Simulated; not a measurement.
# Sb3Pt: a trial structure relaxed, part 3 of 4

Aim: relax Sb3Pt from this start, Ni3Sn (D0_19) type (P6_3/mmc, No. 194), and see where it ends.

DFT PBE, scalar-relativistic, plane waves, PAW. The steps go on from the part before.

## Step 4: Rough relaxation on the coarse mesh

The input, input.yaml:

```yaml
crystal:
  lattice:
    - [8.1895029581, 0.0, 0.0]
    - [-4.0947514791, 7.0923176061, 0.0]
    - [0.0, 0.0, 3.6183542001]
  atoms:
    - { symbol: Sb, position: [0.8121238886, 0.6242477772, 0.25] }
    - { symbol: Sb, position: [0.1878761114, 0.8121238886, 0.75] }
    - { symbol: Sb, position: [0.3757522228, 0.1878761114, 0.25] }
    - { symbol: Sb, position: [0.1878761114, 0.3757522228, 0.75] }
    - { symbol: Sb, position: [0.8121238886, 0.1878761114, 0.25] }
    - { symbol: Sb, position: [0.6242477772, 0.8121238886, 0.75] }
    - { symbol: Pt, position: [0.3333333333, 0.6666666667, 0.25] }
    - { symbol: Pt, position: [0.6666666667, 0.3333333333, 0.75] }
basis:
  ecutwfc: 420
kpoints:
  mp_grid: { grid: [3, 3, 6] }
hamiltonian:
  xc: pbe
scf:
  occupations: { method: gaussian, width: 0.1 }
  lower_state_search: "off"
output:
  forces: true
  stress: true
  eigenvalues: true
relax:
  adjacent_minimum: "off"
  f_tol: 0.04
  max_steps: 70
  cell: { stress_tol: 0.4 }
```

Command:

```console
dft run input.yaml --threads 1 --pin off --max-ram 2560MiB --backend cpu --events-out ev --progress --plain --runs-dir out
```

What it wrote:

```text
Warning: RAYON_NUM_THREADS=1 ignored (pool sized by the plan → 1); use --threads N
Engine: dft, x86_64-unknown-linux-gnu
Pseudopotentials: kind: paw
Pseudopotential: Sb, paw, valence charge 15, recommended cutoff 420 eV (normal), Sb.paw
Pseudopotential: Pt, paw, valence charge 18, recommended cutoff 420 eV (normal), Pt.paw
Functional definition: PBE
  parameter kappa = 0.804
  parameter beta = 0.06672455060314922
  exchange = pbe_x(kappa = kappa, mu = beta*pi^2/3)
  correlation = pbe_c(beta = beta)
Crystal: 8 atoms, lattice volume = 210.163 Å³
Basis set: ecut = 420 eV, 4075 PW (Γ), exchange–correlation on 120×120×50 points (8 copies of the dense FFT grid, shifted against one another)
Bands: 76, of which v1, the nominal top of the filled ones, is band 63 counted from 1 (62 counted from 0)
Symmetry: 24 space group operations
Space group: P63/mmc (ITA 194), of the structure as read, at distance tolerance 5.9e-5 Å
k-points: 12 of 54
Non-local potential: Sb, projectors of the file, l = 0: 2, l = 1: 2, l = 2: 2, l = 3: 2
Non-local potential: Pt, projectors of the file, l = 0: 3, l = 1: 2, l = 2: 2, l = 3: 1
PAW form: soft (Blöchl's): semilocal exchange-correlation on the pseudo side does not see the compensation charge
PAW one-centre angular grid: Sb, 590 points (default); XC on 64 Gauss nodes
PAW one-centre angular grid: Pt, 590 points (default); XC on 64 Gauss nodes
Initial density: superposition of atomic densities (neutral atoms: chi_scale 0, normalization atom), corrected by the library's trained network
Initial wavefunctions: pseudopotential atomic-orbital guess
Functional: x = pbe(κ = 0.804, μ = 0.2195149727645171), c = pbe(β = 0.06672455060314922)
SCF iter   1: F=—  HF=-63953.433103 eV  |F-HF|=—  |Δ(HF+E_count)|=         —  Δρ=3.09e-3  dr2=1.61e-2  ethr=1.77e-3  ⟨swp⟩=7.2  Hψ=3586  notcnv=0  defer=7
preconditioner: auto → LDOS  [metal: Δε(μ)=0.031 eV  Ē_g=7.666 eV  σ=0.100 eV  W_gap=0.17  n_scr=68 (ndim 8)  ℏωp=18.1 eV  f_vac=0.031  D(μ)=5.78/eV (n_scr^D=32)  β→1.0]
SCF iter   2: F=—  HF=-63953.437757 eV  |F-HF|=—  |Δ(HF+E_count)|=   4.65e-3  Δρ=6.41e-4  dr2=1.10e-3  ethr=1.28e-5  ⟨swp⟩=2.0  Hψ=1356  notcnv=0  defer=10
SCF iter   3: F=—  HF=-63953.437940 eV  |F-HF|=—  |Δ(HF+E_count)|=   1.83e-4  Δρ=3.75e-4  dr2=5.85e-4  ethr=8.74e-7  ⟨swp⟩=2.0  Hψ=1501  notcnv=0  defer=10
SCF iter   4: F=—  HF=-63953.437782 eV  |F-HF|=—  |Δ(HF+E_count)|=   1.58e-4  Δρ=9.60e-5  dr2=2.03e-5  ethr=4.64e-7  ⟨swp⟩=2.0  Hψ=1501  notcnv=0  defer=10
SCF iter   5: F=—  HF=-63953.437778 eV  |F-HF|=—  |Δ(HF+E_count)|=   3.87e-6  Δρ=1.89e-5  dr2=1.94e-6  ethr=1.61e-8  ⟨swp⟩=2.0  Hψ=1500  notcnv=0  defer=10
SCF iter   6: F=—  HF=-63953.437778 eV  |F-HF|=—  |Δ(HF+E_count)|=   3.23e-8  Δρ=6.86e-6  dr2=2.20e-7  ethr=1.54e-9  ⟨swp⟩=3.0  Hψ=1519  notcnv=0  defer=10
SCF iter   7: F=-63953.437778 eV  HF=-63953.437778 eV  |F-HF|=1.80e-9  |Δ(HF+E_count)|=   7.57e-9  Δρ=1.85e-6  dr2=1.58e-8  ethr=7.94e-11  ⟨swp⟩=9.8  Hψ=3895  notcnv=0
SCF 1 converged in 7 iterations: F = -63953.437778 eV  dr2 = 1.58e-8
relax step   1: F+E_penalty+E_count = -63953.43777807 eV  Δ(F+E_penalty+E_count) = +0.000e0 eV  max|allowed force component| = 1.415e-2 eV/Å  Δτ_max = 0.0000 Å  P = +0.331 GPa  Ω = 210.163 Å³  (7 SCF iters, dr2 threshold 1.00e-7 eV, accepted)
Crystal: 8 atoms, lattice volume = 210.006 Å³
Basis set: ecut = 420 eV, 4147 PW (Γ), exchange–correlation on 120×120×50 points (8 copies of the dense FFT grid, shifted against one another)
Initial density: handed on by an earlier stage of this run
Initial wavefunctions: those handed on with the density
iter 1 solved again at ethr=2.30e-5 eV; its pass at ethr=3.10e-3 eV (dr2=2.90e-2 eV) is discarded
SCF iter   1: F=—  HF=-63953.517122 eV  |F-HF|=—  |Δ(HF+E_count)|=         —  Δρ=2.80e-3  dr2=2.94e-2  ethr=2.30e-5  ⟨swp⟩=1.8  Hψ=4728  notcnv=0
preconditioner: auto → LDOS  [metal: Δε(μ)=0.077 eV  Ē_g=7.632 eV  σ=0.100 eV  W_gap=0.39  n_scr=68 (ndim 8)  ℏωp=18.1 eV  f_vac=0.028  D(μ)=4.51/eV (n_scr^D=32)  β→1.0]
SCF iter   2: F=—  HF=-63953.516023 eV  |F-HF|=—  |Δ(HF+E_count)|=   1.10e-3  Δρ=1.66e-3  dr2=9.65e-3  ethr=2.30e-5  ⟨swp⟩=2.0  Hψ=1580  notcnv=0
SCF iter   3: F=—  HF=-63953.513937 eV  |F-HF|=—  |Δ(HF+E_count)|=   2.09e-3  Δρ=5.69e-4  dr2=1.54e-3  ethr=7.66e-6  ⟨swp⟩=2.0  Hψ=1573  notcnv=0
SCF iter   4: F=—  HF=-63953.513570 eV  |F-HF|=—  |Δ(HF+E_count)|=   3.67e-4  Δρ=1.22e-4  dr2=8.12e-5  ethr=1.23e-6  ⟨swp⟩=2.4  Hψ=1480  notcnv=0
SCF iter   5: F=—  HF=-63953.513553 eV  |F-HF|=—  |Δ(HF+E_count)|=   1.75e-5  Δρ=2.28e-5  dr2=2.32e-6  ethr=6.44e-8  ⟨swp⟩=2.2  Hψ=1211  notcnv=0
SCF iter   6: F=-63953.513553 eV  HF=-63953.513553 eV  |F-HF|=1.09e-8  |Δ(HF+E_count)|=   1.44e-9  Δρ=3.36e-6  dr2=2.55e-8  ethr=6.35e-10  ⟨swp⟩=7.0  Hψ=3722  notcnv=0
SCF 2 converged in 6 iterations: F = -63953.513553 eV  dr2 = 2.55e-8
relax step   2: F+E_penalty+E_count = -63953.51355252 eV  Δ(F+E_penalty+E_count) = -7.577e-2 eV  max|allowed force component| = 2.157e-1 eV/Å  Δτ_max = 0.0105 Å  P = -0.629 GPa  Ω = 210.006 Å³  energy of the carried Pulay correction = -1.041e-4 eV  (6 SCF iters, dr2 threshold 8.00e-7 eV, accepted)
Crystal: 8 atoms, lattice volume = 214.241 Å³
Basis set: ecut = 420 eV, 4207 PW (Γ), exchange–correlation on 120×120×50 points (8 copies of the dense FFT grid, shifted against one another)
iter 1 solved again at ethr=2.69e-5 eV; its pass at ethr=3.10e-3 eV (dr2=3.39e-2 eV) is discarded
SCF iter   1: F=—  HF=-63953.530685 eV  |F-HF|=—  |Δ(HF+E_count)|=         —  Δρ=3.26e-3  dr2=3.38e-2  ethr=2.69e-5  ⟨swp⟩=1.8  Hψ=4759  notcnv=0
preconditioner: auto → LDOS  [insulator: Δε(μ)=0.125 eV  Ē_g=7.628 eV  σ=0.100 eV  W_gap=0.54  n_scr=68 (ndim 8)  ℏωp=17.9 eV  f_vac=0.036  D(μ)=3.29/eV (n_scr^D=14)  ε∞_Penn≈6.5  β→1.0]
SCF iter   2: F=—  HF=-63953.528186 eV  |F-HF|=—  |Δ(HF+E_count)|=   2.50e-3  Δρ=1.20e-3  dr2=7.35e-3  ethr=2.68e-5  ⟨swp⟩=3.0  Hψ=1661  notcnv=0
SCF iter   3: F=—  HF=-63953.527097 eV  |F-HF|=—  |Δ(HF+E_count)|=   1.09e-3  Δρ=5.99e-4  dr2=2.06e-3  ethr=5.83e-6  ⟨swp⟩=2.0  Hψ=1573  notcnv=0
SCF iter   4: F=—  HF=-63953.526629 eV  |F-HF|=—  |Δ(HF+E_count)|=   4.68e-4  Δρ=1.61e-4  dr2=1.41e-4  ethr=1.64e-6  ⟨swp⟩=3.0  Hψ=1567  notcnv=0
SCF iter   5: F=—  HF=-63953.526592 eV  |F-HF|=—  |Δ(HF+E_count)|=   3.75e-5  Δρ=2.63e-5  dr2=3.68e-6  ethr=1.12e-7  ⟨swp⟩=2.7  Hψ=1395  notcnv=0
SCF iter   6: F=-63953.526591 eV  HF=-63953.526591 eV  |F-HF|=1.93e-8  |Δ(HF+E_count)|=   3.35e-7  Δρ=4.98e-6  dr2=4.61e-8  ethr=6.35e-10  ⟨swp⟩=7.6  Hψ=3782  notcnv=0
SCF 3 converged in 6 iterations: F = -63953.526591 eV  dr2 = 4.61e-8
relax step   3: F+E_penalty+E_count = -63953.52659126 eV  Δ(F+E_penalty+E_count) = -1.304e-2 eV  max|allowed force component| = 7.592e-3 eV/Å  Δτ_max = 0.0574 Å  P = -0.613 GPa  Ω = 214.241 Å³  energy of the carried Pulay correction = -1.321e-3 eV  (6 SCF iters, dr2 threshold 8.00e-7 eV, accepted)
Crystal: 8 atoms, lattice volume = 210.739 Å³
iter 1 solved again at ethr=1.03e-5 eV; its pass at ethr=3.10e-3 eV (dr2=1.30e-2 eV) is discarded
SCF iter   1: F=—  HF=-63953.536131 eV  |F-HF|=—  |Δ(HF+E_count)|=         —  Δρ=1.70e-3  dr2=1.29e-2  ethr=1.03e-5  ⟨swp⟩=1.5  Hψ=4493  notcnv=0
preconditioner: auto → LDOS  [metal: Δε(μ)=0.033 eV  Ē_g=7.662 eV  σ=0.100 eV  W_gap=0.18  n_scr=68 (ndim 8)  ℏωp=18.1 eV  f_vac=0.033  D(μ)=4.47/eV (n_scr^D=32)  β→1.0]
SCF iter   2: F=—  HF=-63953.534554 eV  |F-HF|=—  |Δ(HF+E_count)|=   1.58e-3  Δρ=5.22e-4  dr2=6.18e-4  ethr=1.02e-5  ⟨swp⟩=2.0  Hψ=1058  notcnv=0
SCF iter   3: F=—  HF=-63953.534515 eV  |F-HF|=—  |Δ(HF+E_count)|=   3.85e-5  Δρ=2.93e-4  dr2=4.00e-4  ethr=4.91e-7  ⟨swp⟩=2.0  Hψ=1579  notcnv=0
SCF iter   4: F=—  HF=-63953.534433 eV  |F-HF|=—  |Δ(HF+E_count)|=   8.22e-5  Δρ=1.17e-4  dr2=4.32e-5  ethr=3.18e-7  ⟨swp⟩=2.1  Hψ=1526  notcnv=0
SCF iter   5: F=—  HF=-63953.534426 eV  |F-HF|=—  |Δ(HF+E_count)|=   7.16e-6  Δρ=2.04e-5  dr2=1.92e-6  ethr=3.43e-8  ⟨swp⟩=2.0  Hψ=1059  notcnv=0
SCF iter   6: F=-63953.534426 eV  HF=-63953.534426 eV  |F-HF|=5.69e-9  |Δ(HF+E_count)|=   2.01e-7  Δρ=3.24e-6  dr2=2.35e-8  ethr=6.35e-10  ⟨swp⟩=6.9  Hψ=3630  notcnv=0
SCF 4 converged in 6 iterations: F = -63953.534426 eV  dr2 = 2.35e-8
relax step   4: F+E_penalty+E_count = -63953.53442576 eV  Δ(F+E_penalty+E_count) = -7.835e-3 eV  max|allowed force component| = 1.704e-2 eV/Å  Δτ_max = 0.0182 Å  P = +0.207 GPa  Ω = 210.739 Å³  energy of the carried Pulay correction = -3.253e-4 eV  (6 SCF iters, dr2 threshold 8.00e-7 eV, accepted)
Basis set: ecut = 420 eV, 4147 PW (Γ), exchange–correlation on 108×108×54 points (8 copies of the dense FFT grid, shifted against one another)
Initial wavefunctions: pseudopotential atomic-orbital guess (no wavefunctions were taken with the density)
iter 1 solved again at ethr=1.01e-7 eV; its pass at ethr=3.10e-3 eV (dr2=1.28e-4 eV) is discarded
SCF iter   1: F=—  HF=-63953.534469 eV  |F-HF|=—  |Δ(HF+E_count)|=         —  Δρ=9.97e-5  dr2=1.86e-6  ethr=1.01e-7  ⟨swp⟩=3.5  Hψ=5801  notcnv=0
preconditioner: auto → LDOS  [metal: Δε(μ)=0.029 eV  Ē_g=7.674 eV  σ=0.100 eV  W_gap=0.16  n_scr=68 (ndim 8)  ℏωp=18.1 eV  f_vac=0.033  D(μ)=4.39/eV (n_scr^D=32)  β→1.0]
SCF iter   2: F=—  HF=-63953.534756 eV  |F-HF|=—  |Δ(HF+E_count)|=   2.87e-4  Δρ=1.38e-5  dr2=1.44e-7  ethr=1.48e-9  ⟨swp⟩=2.0  Hψ=1668  notcnv=0
SCF iter   3: F=-63953.534756 eV  HF=-63953.534756 eV  |F-HF|=2.63e-9  |Δ(HF+E_count)|=   6.38e-8  Δρ=2.08e-6  dr2=4.48e-9  ethr=4.06e-12  ⟨swp⟩=6.3  Hψ=4356  notcnv=0
SCF 5 converged in 3 iterations: F = -63953.534756 eV  dr2 = 4.48e-9
relax step   5: F+E_penalty+E_count = -63953.53475581 eV  Δ(F+E_penalty+E_count) = -3.300e-4 eV  max|allowed force component| = 1.687e-2 eV/Å  Δτ_max = 0.0000 Å  P = +0.206 GPa  Ω = 210.739 Å³  stress off target by 2.47e-1 GPa  SCF on the basis re-selected at this cell (its energy is not comparable with the rows above)  (3 SCF iters)
basis re-selected at this cell: Δ(F+E_penalty+E_count) = -3.300e-4 eV, ΔP = -0.001 GPa vs the last step (what re-selecting the basis moved, of the pressure what is left beyond the Pulay correction that the steps carried, after the strain that the cell walked since its last selection, with what the two solves' SCF thresholds leave and, on support functions, any second-order correction that the steps lacked; it is no measure of the basis error at this ecutwfc). The dense FFT grid was sized anew with the basis: this SCF ran on 54×54×27 points, the steps before it on 60×60×25, so part of this shift can come from that change (see relax.cell in the input reference). This SCF's stress stands 2.47e-1 GPa from its target on what of the cell is left free (relax.cell.stress_tol is 4.00e-1 GPa) and its largest allowed force component is 1.69e-2 eV/Å (relax.f_tol is 4.00e-2 eV/Å): within both
SCF converged after 3 iterations
Free energy (F): -63953.534756 eV
Harris-Foulkes:  -63953.534756 eV  (|F-HF|=2.63e-9)
Internal energy: -63953.512786 eV  (E = F + TS)
E sigma→0 (E₀):  -63953.523771 eV
Entropy (-TS):   -0.021970 eV (-2.746 meV/atom)
Fermi energy:    11.855872 eV
--- Per-component energies (eV) ---
  E_band       = -1524.758186
  E_kinetic    = 2518.098882
  E_local      = -14873.666633  (includes V_loc(G=0)·N_el)
  E_nonlocal   = 2572.913241
  E_hartree    = 6493.954838
  E_xc         = -1354.765890
  E_vxc        = -1183.838810  (∫ρ·V_xc dr)
  E_paw        = -46361.378967  (= ΣΔE_a)
  E_vpaw       = -3546.177577  (= ΣTr[D̂ρ^β])
  E_aug_tail   = 0.000391  (compensation charges beyond the density's cutoff)
  E_ewald      = -12948.668648
  E_smearing   = -0.021970  (= −TS)
  E_closure    = 0.000000  (closes the sum)
  Σ components = -63953.534756   (vs F -63953.534756, Δ=0.00e0)
--- Forces (eV/Å), atoms counted from 1 ---
  atom   1  Sb    -0.00000000     0.01686870     0.00000000
  atom   2  Sb    -0.01460872     0.00843435     0.00000000
  atom   3  Sb    -0.01460872    -0.00843435     0.00000000
  atom   4  Sb     0.00000000    -0.01686870     0.00000000
  atom   5  Sb     0.01460872    -0.00843435     0.00000000
  atom   6  Sb     0.01460872     0.00843435     0.00000000
  atom   7  Pt    -0.00000000     0.00000000     0.00000000
  atom   8  Pt     0.00000000     0.00000000     0.00000000
  max |Σ_I F_I| component: 2.02e-17 eV/Å
--- Stress (GPa, compression-positive) ---
        0.186375      -0.000000       0.000000
       -0.000000       0.186375       0.000000
        0.000000       0.000000       0.246637
  P = ⅓ Tr σ = 0.2065 GPa (2.065 kbar)
--- Band table (eV; the first three rows and the last of 12) ---
  k-point 0: bands = ["-86.7103", "-86.7103", "-41.0790", "-41.0789", "-40.8961", "-40.8961", "-40.8961", "-40.8961", "-17.4386", "-17.4301", "-17.4301", "-17.4262", "-17.4135", "-17.4123", "-17.4123", "-17.4090", "-17.4090", "-17.4021", "-17.4021", "-17.4008", "-17.3972", "-17.3972", "-17.3963", "-17.3963", "-17.3962", "-17.3889", "-17.3658", "-17.3562", "-17.3562", "-17.3544", "-17.3544", "-17.3535", "-17.3535", "-17.3533", "-17.3530", "-17.3419", "-17.3419", "-17.3287", "-0.5295", "1.6547", "1.6675", "1.6675", "2.8596", "2.8596", "5.3834", "7.6980", "7.6980", "7.8744", "7.8744", "7.8782", "7.8782", "7.9749", "8.6170", "8.8891", "8.8891", "9.4985", "9.9751", "9.9751", "10.4466", "10.7600", "11.3614", "11.3614", "12.5574", "12.5574", "13.2635", "13.3954", "13.3954", "14.5039", "14.5039", "15.0188", "15.2485", "15.2485", "16.7848", "17.1614", "17.6261", "17.6261"]
  k-point 1: bands = ["-86.7103", "-86.7103", "-41.0803", "-41.0803", "-40.8960", "-40.8960", "-40.8960", "-40.8960", "-17.4351", "-17.4294", "-17.4294", "-17.4249", "-17.4241", "-17.4241", "-17.4101", "-17.4072", "-17.4072", "-17.4026", "-17.4026", "-17.4018", "-17.3969", "-17.3919", "-17.3919", "-17.3894", "-17.3894", "-17.3863", "-17.3644", "-17.3584", "-17.3545", "-17.3545", "-17.3524", "-17.3524", "-17.3521", "-17.3511", "-17.3511", "-17.3439", "-17.3439", "-17.3322", "-0.2371", "1.8667", "1.8667", "1.8967", "2.9396", "2.9396", "5.7467", "7.3585", "7.3585", "7.8027", "7.8027", "7.8687", "7.8687", "8.0260", "8.1964", "8.6481", "8.8992", "8.8992", "9.8027", "10.1015", "10.1015", "10.8648", "10.8648", "11.4141", "12.3161", "12.7890", "12.7890", "12.9092", "12.9092", "13.7365", "13.7365", "15.0803", "15.0803", "15.3990", "15.5475", "16.0452", "18.2034", "18.6195"]
  k-point 2: bands = ["-86.7103", "-86.7103", "-41.0830", "-41.0830", "-40.8959", "-40.8959", "-40.8958", "-40.8958", "-17.4318", "-17.4318", "-17.4293", "-17.4293", "-17.4262", "-17.4205", "-17.4132", "-17.4132", "-17.4092", "-17.4074", "-17.4074", "-17.4058", "-17.3955", "-17.3782", "-17.3782", "-17.3781", "-17.3781", "-17.3761", "-17.3743", "-17.3597", "-17.3558", "-17.3558", "-17.3498", "-17.3498", "-17.3498", "-17.3452", "-17.3452", "-17.3451", "-17.3451", "-17.3397", "0.5946", "2.2902", "2.3845", "2.3845", "3.0630", "3.0630", "6.2395", "6.7249", "6.7963", "6.7963", "7.5951", "7.5951", "8.3050", "8.3286", "8.3286", "8.5481", "8.5771", "8.5771", "8.8236", "8.8236", "9.4116", "10.6714", "10.6714", "10.7000", "11.0283", "12.5549", "12.5549", "13.4035", "13.4035", "14.0196", "14.5061", "14.5061", "14.5218", "14.5218", "15.1078", "16.0534", "17.7250", "17.7250"]
  k-point 11: bands = ["-86.7103", "-86.7103", "-41.0843", "-41.0843", "-40.8957", "-40.8957", "-40.8957", "-40.8957", "-17.4333", "-17.4333", "-17.4317", "-17.4317", "-17.4303", "-17.4303", "-17.4161", "-17.4161", "-17.4023", "-17.4023", "-17.4016", "-17.4016", "-17.3772", "-17.3772", "-17.3716", "-17.3716", "-17.3710", "-17.3710", "-17.3658", "-17.3658", "-17.3627", "-17.3627", "-17.3621", "-17.3621", "-17.3473", "-17.3473", "-17.3413", "-17.3413", "-17.3401", "-17.3401", "1.9619", "1.9619", "2.6214", "2.6214", "2.8189", "2.8189", "6.1299", "6.1299", "7.0220", "7.0220", "7.2457", "7.2457", "8.0681", "8.0681", "8.5836", "8.5836", "8.9489", "8.9489", "8.9891", "8.9891", "9.9291", "9.9291", "10.2594", "10.2594", "11.5661", "11.5661", "11.8580", "11.8580", "13.4899", "13.4899", "13.5628", "13.5628", "13.7228", "13.7228", "16.6695", "16.6695", "17.4350", "17.4350"]
--- Relaxed structure (4 steps of the walk, 4 accepted, 1 SCFs on fresh bases) ---
  F+E_penalty+E_count = -63953.53475581 eV   max|allowed force component| = 1.687e-2 eV/Å   (the final SCF, on the basis selected at the relaxed cell)
  cell:  # Å, volume = 210.7385 Å³
    - [7.985931323029068, 2.815017088642244e-11, 0.0]
    - [-3.9929656615389124, 6.91601939860697, 0.0]
    - [0.0, 0.0, 3.815594112742476]
  atoms:
    - { symbol: Sb, position: [0.8086218659396528, 0.6172437318793054, 0.25] }
    - { symbol: Sb, position: [0.1913781340603473, 0.8086218659396526, 0.75] }
    - { symbol: Sb, position: [0.38275626812069463, 0.19137813406034732, 0.25] }
    - { symbol: Sb, position: [0.19137813406034734, 0.3827562681206947, 0.75] }
    - { symbol: Sb, position: [0.8086218659396527, 0.19137813406034732, 0.25] }
    - { symbol: Sb, position: [0.6172437318793053, 0.8086218659396524, 0.75] }
    - { symbol: Pt, position: [0.3333333333333333, 0.6666666666666666, 0.25] }
    - { symbol: Pt, position: [0.6666666666666667, 0.33333333333333326, 0.75] }
```

It took 43 s on 1 thread of Intel Xeon Platinum 8488C (Sapphire Rapids), shared host; peak memory 0.61 GiB.

The steps of the relaxation:

```
step  E - E(step 1) (eV/cell)  largest force component (eV/Å)  pressure (GPa)  volume (Å³)
   1                   0.0000                          0.0142            0.33       210.16
   2                  -0.0758                          0.2157           -0.63       210.01
   3                  -0.0888                          0.0076           -0.61       214.24
   4                  -0.0966                          0.0170            0.21       210.74
   5                  -0.0970                          0.0169            0.21       210.74
```

Step 1 is the start. Step 5 repeats the geometry before it on a plane-wave basis chosen anew for that cell, so its energy need not be comparable with the rows above.

|  | before | after | change |
| --- | --- | --- | --- |
| a (Å) | 8.190 | 7.986 | -2.5 % |
| b (Å) | 8.190 | 7.986 | -2.5 % |
| c (Å) | 3.618 | 3.816 | +5.5 % |
| volume (Å³/atom) | 26.27 | 26.34 | +0.3 % |
| shortest distance (Å) | 2.744 | 2.738 | -0.2 % |
| space group (0.01 Å) | P6_3/mmc | P6_3/mmc | same |

Forces and stress were held to the start's 24 operations: a distortion of lower symmetry was not tested.

[end of part 3 of 4]
